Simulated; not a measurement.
# AgI: the cost of one run

Method: DFT PBEsol, scalar-relativistic.

### 1 Starting point

It takes space group Fm-3m (No. 225, cubic). The conventional cell has a = 6.067 Å, b = 6.067 Å, c = 6.067 Å, α = 90.00°, β = 90.00°, γ = 90.00°. Ag (site symmetry m-3m) has 6 I at 3.03 Å as nearest neighbours. I (site symmetry m-3m) has 6 Ag at 3.03 Å as nearest neighbours.

Structure file:

```
Ag I
1.0
     0.00000    3.03350    3.03350
     3.03350    0.00000    3.03350
     3.03350    3.03350    0.00000
Ag I
1 1
Direct
  0.00000 0.00000 0.00000
  0.50000 0.50000 0.50000
```

Atoms are numbered in the order of the input: Ag1, I2.

### 2 The deformed structure

Space group Fm-3m before, I4/mmm after.

### 3 LAPW, all electrons

File input.yaml:

```yaml
crystal:
  lattice:
    - [0.0, 3.0335, 3.09417]
    - [3.0335, 0.0, 3.09417]
    - [3.0335, 3.0335, 0.0]
  atoms:
    - { symbol: Ag, position: [0.0, 0.0, 0.0] }
    - { symbol: I, position: [0.5, 0.5, 0.5] }
kpoints:
  mp_grid: { grid: [8, 8, 8] }
  band_path:
    path:
      - [0.0, 0.0, 0.0]
      - [0.0, 0.5, 0.5]
      - [0.25, 0.75, 0.5]
      - [0.0, 0.5, 0.0]
      - [0.0, 0.0, 0.0]
      - [0.5, 0.5, 0.0]
      - [0.3701460977, 0.6298539023, 0.0]
      - [-0.3701460977, 0.3701460977, 0.0]
      - [0.0, 0.0, 0.0]
    npoints: 5
scf:
  occupations: { method: fermi_dirac, width: 0.01 }
hamiltonian:
  xc: pbesol
  pseudopotentials: { kind: all_electron, lapw: { basis_error: 0.00025 } }
output:
  forces: true
  stress: true
  eigenvalues: true
```

On the command line:

```console
> dft run input.yaml --threads 1 --pin off --max-ram 3072MiB --backend cpu --events-out ev --progress --plain --runs-dir out
```

What time and memory should one allow on 1 thread of Intel Xeon 6975P-C (Granite Rapids), shared host?

About 15 s, with a peak of 0.49 GiB.
